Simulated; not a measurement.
# F31NNa32: the cost of one run

Method: density functional theory, PAW datasets, plane waves.

## (1) Starting point

64 atoms (31 F, 1 N, 32 Na); a = 9.260 Å, b = 9.260 Å, c = 9.260 Å, α = 90.00°, β = 90.00°, γ = 90.00°. All atoms were shaken off their sites by about 0.02 Å along each axis. Defect site 1: (0.250, 0.500, 0.500). Starting moments add up to 1 μB.

The runs, in order: (2) PBEsol relaxation at the single k point (¼, ¼, ¼), on 1 × NVIDIA H100 80GB HBM3 with 4 threads of AMD EPYC 7R13; (3) HSE06 single point at the single k point (¼, ¼, ¼), on 1 × NVIDIA H100 80GB HBM3 with 4 threads of AMD EPYC 7R13; (4) r²SCAN single point at the single k point (¼, ¼, ¼), on 1 × NVIDIA H100 80GB HBM3 with 4 threads of AMD EPYC 7R13.

## (2) Relaxation of the positions (PBEsol)

Input file in.yaml:

```yaml
crystal:
  lattice:
    - [9.260000, 0.000000, 0.000000]
    - [0.000000, 9.260000, 0.000000]
    - [0.000000, 0.000000, 9.260000]
  atoms:
    - { symbol: F, position: [0.252668, 0.000652, 0.003921] }
    - { symbol: F, position: [0.251591, 0.002340, 0.501551] }
    - { symbol: F, position: [0.247764, 0.497204, 0.000105] }
    - { symbol: F, position: [0.747074, 0.004186, 0.998734] }
    - { symbol: F, position: [0.749615, 0.998397, 0.498557] }
    - { symbol: F, position: [0.747106, 0.501110, 0.999869] }
    - { symbol: F, position: [0.750114, 0.496478, 0.500921] }
    - { symbol: F, position: [0.997875, 0.247770, 0.997534] }
    - { symbol: F, position: [0.999855, 0.251735, 0.500626] }
    - { symbol: F, position: [0.998697, 0.749200, 0.000390] }
    - { symbol: F, position: [0.996050, 0.750843, 0.495957] }
    - { symbol: F, position: [0.498560, 0.246609, 0.996993] }
    - { symbol: F, position: [0.504490, 0.249963, 0.499657] }
    - { symbol: F, position: [0.497878, 0.749425, 0.000593] }
    - { symbol: F, position: [0.503086, 0.746561, 0.501702] }
    - { symbol: F, position: [0.000593, 0.006741, 0.250662] }
    - { symbol: F, position: [0.002585, 0.998976, 0.749395] }
    - { symbol: F, position: [0.002041, 0.498412, 0.252557] }
    - { symbol: F, position: [0.001097, 0.496555, 0.748586] }
    - { symbol: F, position: [0.498996, 0.000367, 0.253257] }
    - { symbol: F, position: [0.500320, 0.999710, 0.752834] }
    - { symbol: F, position: [0.499888, 0.500037, 0.253858] }
    - { symbol: F, position: [0.499979, 0.499840, 0.752315] }
    - { symbol: F, position: [0.249474, 0.248662, 0.247591] }
    - { symbol: F, position: [0.246792, 0.247478, 0.749957] }
    - { symbol: F, position: [0.248014, 0.749654, 0.246490] }
    - { symbol: F, position: [0.250607, 0.748999, 0.746862] }
    - { symbol: F, position: [0.749386, 0.246842, 0.250143] }
    - { symbol: F, position: [0.748915, 0.252311, 0.749679] }
    - { symbol: F, position: [0.748720, 0.746999, 0.247047] }
    - { symbol: F, position: [0.750414, 0.749264, 0.754086] }
    - { symbol: N, position: [0.248150, 0.502184, 0.500983], spin: 0.143 }
    - { symbol: Na, position: [0.001053, 0.999055, 0.003458] }
    - { symbol: Na, position: [0.002669, 0.999672, 0.499704] }
    - { symbol: Na, position: [0.001780, 0.499388, 0.999826] }
    - { symbol: Na, position: [0.998780, 0.496575, 0.497385], spin: 0.143 }
    - { symbol: Na, position: [0.500252, 0.001044, 0.999503] }
    - { symbol: Na, position: [0.497059, 0.996280, 0.496470] }
    - { symbol: Na, position: [0.498439, 0.499570, 0.998906] }
    - { symbol: Na, position: [0.501986, 0.502505, 0.502243], spin: 0.143 }
    - { symbol: Na, position: [0.245717, 0.248811, 0.004088] }
    - { symbol: Na, position: [0.249169, 0.248854, 0.497990], spin: 0.143 }
    - { symbol: Na, position: [0.256142, 0.748457, 0.996554] }
    - { symbol: Na, position: [0.249176, 0.751317, 0.499498], spin: 0.143 }
    - { symbol: Na, position: [0.748218, 0.250562, 0.002260] }
    - { symbol: Na, position: [0.748768, 0.248863, 0.497342] }
    - { symbol: Na, position: [0.752431, 0.749162, 0.000576] }
    - { symbol: Na, position: [0.750125, 0.750932, 0.502088] }
    - { symbol: Na, position: [0.251692, 0.999697, 0.249993] }
    - { symbol: Na, position: [0.246459, 0.002313, 0.750368] }
    - { symbol: Na, position: [0.253116, 0.499958, 0.250582], spin: 0.143 }
    - { symbol: Na, position: [0.249540, 0.499587, 0.751667], spin: 0.143 }
    - { symbol: Na, position: [0.750966, 0.002218, 0.248253] }
    - { symbol: Na, position: [0.754958, 0.996297, 0.751618] }
    - { symbol: Na, position: [0.750284, 0.499956, 0.250187] }
    - { symbol: Na, position: [0.750787, 0.501902, 0.748409] }
    - { symbol: Na, position: [0.003671, 0.248008, 0.252608] }
    - { symbol: Na, position: [0.001949, 0.250333, 0.746939] }
    - { symbol: Na, position: [0.004782, 0.746409, 0.249249] }
    - { symbol: Na, position: [0.001734, 0.750493, 0.746970] }
    - { symbol: Na, position: [0.503297, 0.250639, 0.252457] }
    - { symbol: Na, position: [0.497126, 0.246744, 0.746935] }
    - { symbol: Na, position: [0.501122, 0.749437, 0.253005] }
    - { symbol: Na, position: [0.498717, 0.750138, 0.750257] }
  symmetry: { detect: false }
kpoints:
  mp_grid: { grid: [1, 1, 1], shift: [0.25, 0.25, 0.25] }
hamiltonian:
  xc: pbesol
total_charge: -1
magnetization:
  spin_polarized: true
scf:
  occupations: { method: fermi_dirac, width: 0.01 }
relax:
  f_tol: 0.03
  max_steps: 80
  escape_saddle: false
  adjacent_minimum: "off"
output:
  forces: true
  eigenvalues: true
  populations: true
  charged_corrections: { epsilon: 5.1 }
  write_density: true
  write_potential: true
  elf: true
  volumetric_format: npy
```

Launch:

```
dft run in.yaml --threads 4 --pin off --max-ram 42750MiB --runs-dir r --events-out ev --progress --plain --backend cuda --devices 0, --max-vram 37GiB
```

What time and memory should one allow on 1 × NVIDIA H100 80GB HBM3 with 4 threads of AMD EPYC 7R13, shared host?

About 14 s, with a peak of 1.5 GiB on the host.
